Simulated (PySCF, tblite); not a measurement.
# C₆H₁₀ClGeN: geometry, infrared bands and NMR shifts

Aim: predict the infrared bands and NMR shifts of C₆H₁₀ClGeN (`C[C@@]1(C#N)[GeH2][CH2]C[C@@H]1Cl`).

The runs use tblite 0.8.0 and PySCF 2.14.0, with density-fitted response routines of our own; the level of theory stands in each step. All values are computed, except where a source is named. Atoms are numbered from 0 throughout.

## Step 1: The starting structure

19 atoms, charge 0, multiplicity 1; geometry from: force field or distance geometry start.

Bonds of the start (Å): C0–C1 1.49, C1–C2 1.46, C2–N3 1.16, C1–Ge4 1.96, Ge4–C5 1.95, C5–C6 1.51, C6–C7 1.47, C7–Cl8 1.77, C7–C1 1.48, C0–H9 1.11, C0–H10 1.12, C0–H11 1.11, Ge4–H12 1.53, Ge4–H13 1.55, C5–H14 1.11, C5–H15 1.10, C6–H16 1.11, C6–H17 1.12, C7–H18 1.13.

## Step 2: Geometry optimisation with GFN2-xTB

The job: settings as JSON, then the geometry in Å.

```
{"job": {"kind": "relax", "xc": "GFN2-xTB", "basis": "xTB"}, "charge": 0, "multiplicity": 1}
C     -1.948500     0.407400     0.669000
C     -0.839800    -0.190900    -0.122800
C     -1.308500    -1.009500    -1.236300
N     -1.702900    -1.633100    -2.135800
Ge     0.246800     1.238500    -0.904200
C      1.921200     0.359700    -0.442100
C      1.442600    -0.266100     0.844600
C      0.159500    -0.963400     0.653500
Cl     0.475700    -2.515400    -0.147300
H     -2.689700    -0.349000     1.012800
H     -2.482200     1.100400    -0.029000
H     -1.635100     1.042100     1.519800
H      0.053500     2.572600    -0.178500
H     -0.005400     1.305800    -2.430300
H      2.126700    -0.412800    -1.219100
H      2.752200     1.059600    -0.300500
H      1.451000     0.518700     1.634800
H      2.212900    -1.024400     1.127700
H     -0.239900    -1.231100     1.676200
```

Run with:

```
> OMP_NUM_THREADS=1 python probes_run.py task.json out
```

One launch serves the whole session: the jobs run in the order shown.

Log:

```text
step      E/eV     max force
  0    -742.22509    2.946
  1    -742.41528    6.498
  2    -742.42909    4.418
  3    -742.62169    1.089
  4    -742.65554    0.430
  5    -742.69869    1.085
  6    -742.72282    0.724
  7    -742.74042    0.292
  8    -742.75319    0.367
  9    -742.76244    0.458
 10    -742.76966    0.319
 11    -742.77652    0.171
 12    -742.78242    0.185
 13    -742.78692    0.232
 14    -742.79068    0.166
 15    -742.79452    0.148
 16    -742.79832    0.149
 17    -742.80141    0.148
 18    -742.80364    0.109
 19    -742.80563    0.105
 20    -742.80794    0.129
 21    -742.81059    0.171
 22    -742.81327    0.140
 23    -742.81585    0.133
 24    -742.81833    0.114
 25    -742.82061    0.126
 26    -742.82252    0.126
 27    -742.82407    0.112
 28    -742.82560    0.111
 29    -742.82735    0.137
 30    -742.82921    0.186
 31    -742.83101    0.165
 32    -742.83285    0.112
 33    -742.83515    0.165
 34    -742.83875    0.313
 35    -742.84397    0.390
 36    -742.84935    0.301
 37    -742.85344    0.175
 38    -742.85679    0.147
 39    -742.86066    0.163
 40    -742.86483    0.183
 41    -742.86834    0.167
 42    -742.87105    0.140
 43    -742.87357    0.144
 44    -742.87663    0.244
 45    -742.88077    0.209
 46    -742.88587    0.179
 47    -742.89123    0.187
 48    -742.89537    0.167
 49    -742.90184    0.207
 50    -742.91021    0.325
 51    -742.92084    0.315
 52    -742.92615    0.405
 53    -742.93707    0.226
 54    -742.94218    0.188
 55    -742.95227    0.220
 56    -742.95712    0.317
 57    -742.96528    0.225
 58    -742.97185    0.173
 59    -742.97891    0.258
 60    -742.98511    0.341
 61    -742.99053    0.294
 62    -742.99777    0.530
 63    -743.00606    0.189
 64    -743.01171    0.181
 65    -743.01571    0.137
 66    -743.01818    0.113
 67    -743.01955    0.112
 68    -743.02074    0.086
 69    -743.02184    0.090
 70    -743.02280    0.076
 71    -743.02355    0.063
 72    -743.02413    0.066
 73    -743.02457    0.067
 74    -743.02492    0.044
 75    -743.02524    0.043
 76    -743.02551    0.048
 77    -743.02574    0.051
 78    -743.02599    0.046
 79    -743.02629    0.040
 80    -743.02661    0.034
 81    -743.02684    0.029
 82    -743.02697    0.030
 83    -743.02706    0.023
 84    -743.02715    0.017
 85    -743.02722    0.016
 86    -743.02728    0.017
 87    -743.02732    0.014
 88    -743.02736    0.015
 89    -743.02739    0.012
 90    -743.02742    0.011
 91    -743.02745    0.015
 92    -743.02747    0.018
 93    -743.02749    0.016
 94    -743.02751    0.010
```

Step by step: (not every step is listed)

```tsv
step	energy from step 0 (eV)	largest force (eV/Å)
0	0.0000	2.9461
1	-0.1902	6.4980
2	-0.2040	4.4178
3	-0.3966	1.0892
4	-0.4304	0.4297
5	-0.4736	1.0853
6	-0.4977	0.7242
7	-0.5153	0.2915
8	-0.5281	0.3674
16	-0.5732	0.1494
24	-0.5932	0.1144
32	-0.6078	0.1122
40	-0.6397	0.1827
48	-0.6703	0.1666
56	-0.7320	0.3170
64	-0.7866	0.1810
72	-0.7990	0.0658
80	-0.8015	0.0340
88	-0.8023	0.0148
89	-0.8023	0.0121
90	-0.8023	0.0112
91	-0.8024	0.0149
92	-0.8024	0.0183
93	-0.8024	0.0162
94	-0.8024	0.0097
```

Distances of close pairs at the start and the end, largest changes first:

```tsv
bond	before (Å)	after (Å)	change (Å)
C1–Ge4	1.958	2.020	+0.062
C6–C7	1.473	1.522	+0.049
Ge4–H13	1.548	1.499	-0.049
C1–C7	1.483	1.528	+0.046
Ge4–C5	1.947	1.992	+0.046
C0–C1	1.488	1.530	+0.042
C7–H18	1.130	1.093	-0.037
C0–H10	1.119	1.089	-0.030
```

The final coordinates are the input of the step that follows.

## Step 3: Vibrational analysis with GFN2-xTB

The job: settings as JSON, then the geometry in Å.

```
{"job": {"kind": "ir", "xc": "GFN2-xTB", "basis": "xTB"}, "charge": 0, "multiplicity": 1}
C     -1.658550     0.562601     0.828577
C     -0.884814    -0.209620    -0.241823
C     -1.817105    -0.919442    -1.065506
N     -2.579287    -1.461163    -1.725659
Ge     0.352290     0.986164    -1.300038
C      1.865300     0.596661    -0.063991
C      1.297126    -0.383991     0.967823
C      0.149789    -1.168048     0.347213
Cl     0.806192    -2.088749    -1.034620
H     -2.101485    -0.117464     1.556803
H     -2.458909     1.132989     0.359031
H     -1.004662     1.259939     1.351368
H     -0.146698     2.411517    -1.260151
H      0.535958     0.592130    -2.734873
H      2.684985     0.135645    -0.612374
H      2.258378     1.488717     0.419308
H      0.911594     0.151765     1.837511
H      2.066215    -1.073886     1.318075
H     -0.286119    -1.886513     1.045865
```

Log:

```text
mode    cm-1     km/mol
  1      74.8      1.23
  2     106.2      4.22
  3     132.8      2.90
  4     157.4      2.27
  5     184.8      0.92
  6     208.1      1.78
  7     242.5      4.84
  8     316.1      2.14
  9     336.6      2.21
 10     339.6      6.26
 11     404.6      1.39
 12     437.8     30.67
 13     525.5      1.52
 14     537.0     21.81
 15     562.3     28.48
 16     571.3      6.05
 17     601.1     94.40
 18     635.0    105.64
 19     738.4     10.72
 20     763.9     35.67
 21     827.8    176.35
 22     871.6     31.95
 23     935.7      2.21
 24     945.5     22.85
 25     979.4      7.83
 26    1075.1      2.19
 27    1081.9      4.91
 28    1107.6      2.00
 29    1128.9      5.91
 30    1160.8      3.89
 31    1189.7     13.90
 32    1209.7     24.69
 33    1239.0      2.63
 34    1255.9      8.94
 35    1312.7      0.89
 36    1405.5      3.58
 37    1454.0      6.18
 38    1476.2      5.05
 39    1487.8      3.00
 40    1494.2      8.66
 41    1931.5    278.07
 42    2029.9    394.02
 43    2389.1    241.29
 44    2941.2     22.36
 45    2970.4     14.36
 46    2989.7     16.97
 47    2993.3     41.94
 48    2999.0     31.61
 49    3003.0     32.01
 50    3005.7     15.60
 51    3021.2     11.47
```

The strongest bands and the atoms that carry them (share of the mass-weighted mode):

```tsv
cm⁻¹	km/mol	atoms
601	94.4	H12 48 %, C5 17 %, H13 13 %
635	105.6	C5 21 %, H13 17 %
764	35.7	H15 24 %, C5 22 %, H14 12 %
828	176.3	H12 48 %, H13 47 %
1932	278.1	H12 84 %, H13 15 %
2030	394.0	H13 84 %, H12 15 %
2389	241.3	C2 60 %, N3 39 %
2993	41.9	H14 34 %, H17 30 %, H15 25 %
```

## Step 4: Nuclear shieldings: PBE0/pcSseg-1

Same as in step 3 but for these lines:

```diff
@@ -1,2 +1,2 @@
-{"job": {"kind": "ir", "xc": "GFN2-xTB", "basis": "xTB"}, "charge": 0, "multiplicity": 1}
+{"job": {"kind": "nmr", "xc": "PBE0", "basis": "pcSseg-1"}, "charge": 0, "multiplicity": 1}
 C     -1.658550     0.562601     0.828577
```

With the program's defaults for keys left out, this is: GIAO PBE0/pcSseg-1 NMR shielding, non-relativistic, gas phase.

Log:

```text
coarse grid: 74656 points
cycle   1  E = -2825.4531390755  dE =  5.267e-01  |g| = 9.870e-01  |ddm| = 4.203e+00
cycle   2  E = -2825.2778063019  dE =  1.753e-01  |g| = 1.312e+00  |ddm| = 1.704e+00
cycle   3  E = -2825.5251601525  dE = -2.474e-01  |g| = 4.245e-01  |ddm| = 1.355e+00
cycle   4  E = -2825.5621652323  dE = -3.701e-02  |g| = 8.674e-02  |ddm| = 3.640e-01
cycle   5  E = -2825.5633987280  dE = -1.233e-03  |g| = 1.535e-02  |ddm| = 8.147e-02
cycle   6  E = -2825.5634572424  dE = -5.851e-05  |g| = 3.938e-03  |ddm| = 2.256e-02
cycle   7  E = -2825.5634603339  dE = -3.092e-06  |g| = 1.324e-03  |ddm| = 5.217e-03
final grid: 156744 points
cycle   8  E = -2825.5634178608  dE =  1.474e-07  |g| = 1.712e-03  |ddm| = 4.323e-03
cycle   9  E = -2825.5634171623  dE =  6.985e-07  |g| = 2.460e-03  |ddm| = 4.042e-03
cycle  10  E = -2825.5634184840  dE = -1.322e-06  |g| = 4.913e-04  |ddm| = 2.455e-03
cycle  11  E = -2825.5634185357  dE = -5.177e-08  |g| = 5.713e-05  |ddm| = 4.188e-04
cycle  12  E = -2825.5634185365  dE = -7.549e-10  |g| = 8.864e-06  |ddm| = 7.096e-05
converged SCF energy = -2825.5634185365

GIAO shielding tensors (ppm)
atom      isotropic    diamagn.    paramagn.     s11        s22        s33       span
  0 C      164.003     242.964     -78.961    149.834    156.545    185.632     35.798
  1 C      154.012     249.221     -95.209    138.885    148.277    174.875     35.990
  2 C       58.720     257.713    -198.993    -63.099    -56.548    295.807    358.905
  3 N      -32.382     340.982    -373.364   -198.276   -175.616    276.747    475.024
  4 Ge    1397.639    2753.850   -1356.212   1282.527   1373.483   1536.906    254.379
  5 C      178.225     248.580     -70.355    156.634    182.761    195.279     38.645
  6 C      151.843     246.719     -94.875    130.199    154.849    170.481     40.282
  7 C      110.670     245.904    -135.234     98.905    106.228    126.877     27.972
  8 Cl     755.952    1148.369    -392.417    545.990    712.709   1009.157    463.167
  9 H       30.393      28.559       1.834     25.628     27.495     38.056     12.428
 10 H       30.001      28.497       1.504     25.404     27.155     37.445     12.042
 11 H       30.717      29.519       1.198     25.252     29.908     36.991     11.739
 12 H       27.422      28.851      -1.429     20.914     21.990     39.361     18.447
 13 H       26.734      28.816      -2.082     19.702     22.129     38.370     18.668
 14 H       29.994      29.145       0.848     25.154     26.368     38.459     13.304
 15 H       30.475      28.884       1.591     24.879     26.871     39.676     14.798
 16 H       29.822      30.474      -0.651     25.130     27.361     36.976     11.846
 17 H       29.349      29.345       0.004     24.084     26.737     37.226     13.142
 18 H       27.663      30.761      -3.098     23.519     26.317     33.153      9.634
```

Wall time 1.8 min (1 thread of Arm Neoverse N1, shared host); peak memory 1.1 GiB.

Shifts follow as δ = σ(reference) − σ, with reference shieldings (ppm) from runs at the same level and on the same kind of geometry: 1H TMS 31.72, 13C TMS 186.9, 15N NH3 267.7, 73Ge GeMe4 1331, 35Cl HCl 950. The references are single molecules in the gas phase, so shifts against H2O, NH3, PH3, H3PO4 or CFCl3 are not on the usual liquid scales and can be off by tens of ppm. Atoms listed in one row are averaged.

```tsv
atoms	environment	σ (ppm)	δ (ppm)
C2	nitrile carbon	58.7	128.2
C7	sp3 CH bonded to Cl	110.7	76.3
C6	sp3 CH2 in a ring	151.8	35.1
C1	fully substituted sp3 carbon bonded to Ge, α to a nitrile	154.0	32.9
C0	methyl carbon	164.0	22.9
C5	sp3 CH2 bonded to Ge	178.2	8.7
H13	hydrogen on a germanium bonded to 2 C, in a 5-membered ring	26.73	4.98
H12	hydrogen on a germanium bonded to 2 C, in a 5-membered ring	27.42	4.30
H18	hydrogen on an sp3 CH bonded to Cl	27.66	4.05
H17	hydrogen on an sp3 CH2 in a ring	29.35	2.37
H16	hydrogen on an sp3 CH2 in a ring	29.82	1.89
H14	hydrogen on an sp3 CH2 bonded to Ge	29.99	1.72
H9, H10, H11	hydrogen on a methyl carbon	30.37	1.35
H15	hydrogen on an sp3 CH2 bonded to Ge	30.48	1.24
N3	nitrile nitrogen	-32.4	300.1
Ge4	germanium bonded to 2 C, 2 H, in a 5-membered ring	1398	-67
Cl8	chlorine bonded to C	756	194
```

The run also stored atomic charges by several schemes (e):

```tsv
atoms	Mulliken	IAO	Hirshfeld	ESP fit
C0	-0.10	-0.41	-0.11	-0.55
C1	-0.82	-0.22	-0.05	0.27
C2	0.26	0.13	0.06	0.27
N3	-0.24	-0.26	-0.24	-0.47
Ge4	0.49	0.62	0.34	0.28
C5	-0.45	-0.50	-0.15	-0.23
C6	-0.10	-0.26	-0.08	-0.13
C7	-0.17	-0.08	0.01	-0.27
Cl8	-0.07	-0.09	-0.01	-0.10
```

Mayer bond orders: C0–C1 1.00, C1–C2 0.97, C2–N3 3.08, C1–Ge4 0.75, Ge4–C5 0.96, C5–C6 0.99, C6–C7 1.00, C7–Cl8 1.00, C7–C1 0.91.

Ring of atoms C1, Ge4, C5, C6, C7: NICS(0) -7.0, NICS(1) -6.0, NICS(1)zz -9.2 ppm (means of both faces; NICS(1) differs between them: -7.8 and -4.2).

The two faces differ (NICS(1)zz -13.4 and -4.9 ppm).

## Step 5: Results

| quantity | value |
| --- | --- |
| strongest single infrared mode (GFN2-xTB) | 2030 cm⁻¹, 394 km/mol |
| zero-point energy (GFN2-xTB) | 88.3 kcal/mol |
| 13C shifts against TMS (PBE0/pcSseg-1) | 128.2, 76.3, 35.1, 32.9, 22.9, 8.7 ppm |
| 1H shifts against TMS (PBE0/pcSseg-1, means over atoms taken as alike) | 4.98, 4.30, 4.05, 2.37, 1.89, 1.72, 1.35, 1.24 ppm |
| 15N shifts against NH3 (PBE0/pcSseg-1) | 300.1 ppm |
| 73Ge shifts against GeMe4 (PBE0/pcSseg-1) | -67 ppm |
| 35Cl shifts against HCl (PBE0/pcSseg-1) | 194 ppm |

In words: Over 94 steps the energy fell by 0.802 eV; of the close pairs, C1–Ge4 changed most, 1.958 to 2.020 Å. No mode is imaginary among the 51: a minimum at this level. The strongest single mode, at 2030 cm⁻¹, moves mainly H13. GFN2-xTB is a fitted tight-binding method: band positions and strengths are rough. Its intensities can rank the bands wrongly. Spin-orbit coupling is left out, which matters for shieldings and couplings at and beside the heavy atoms.
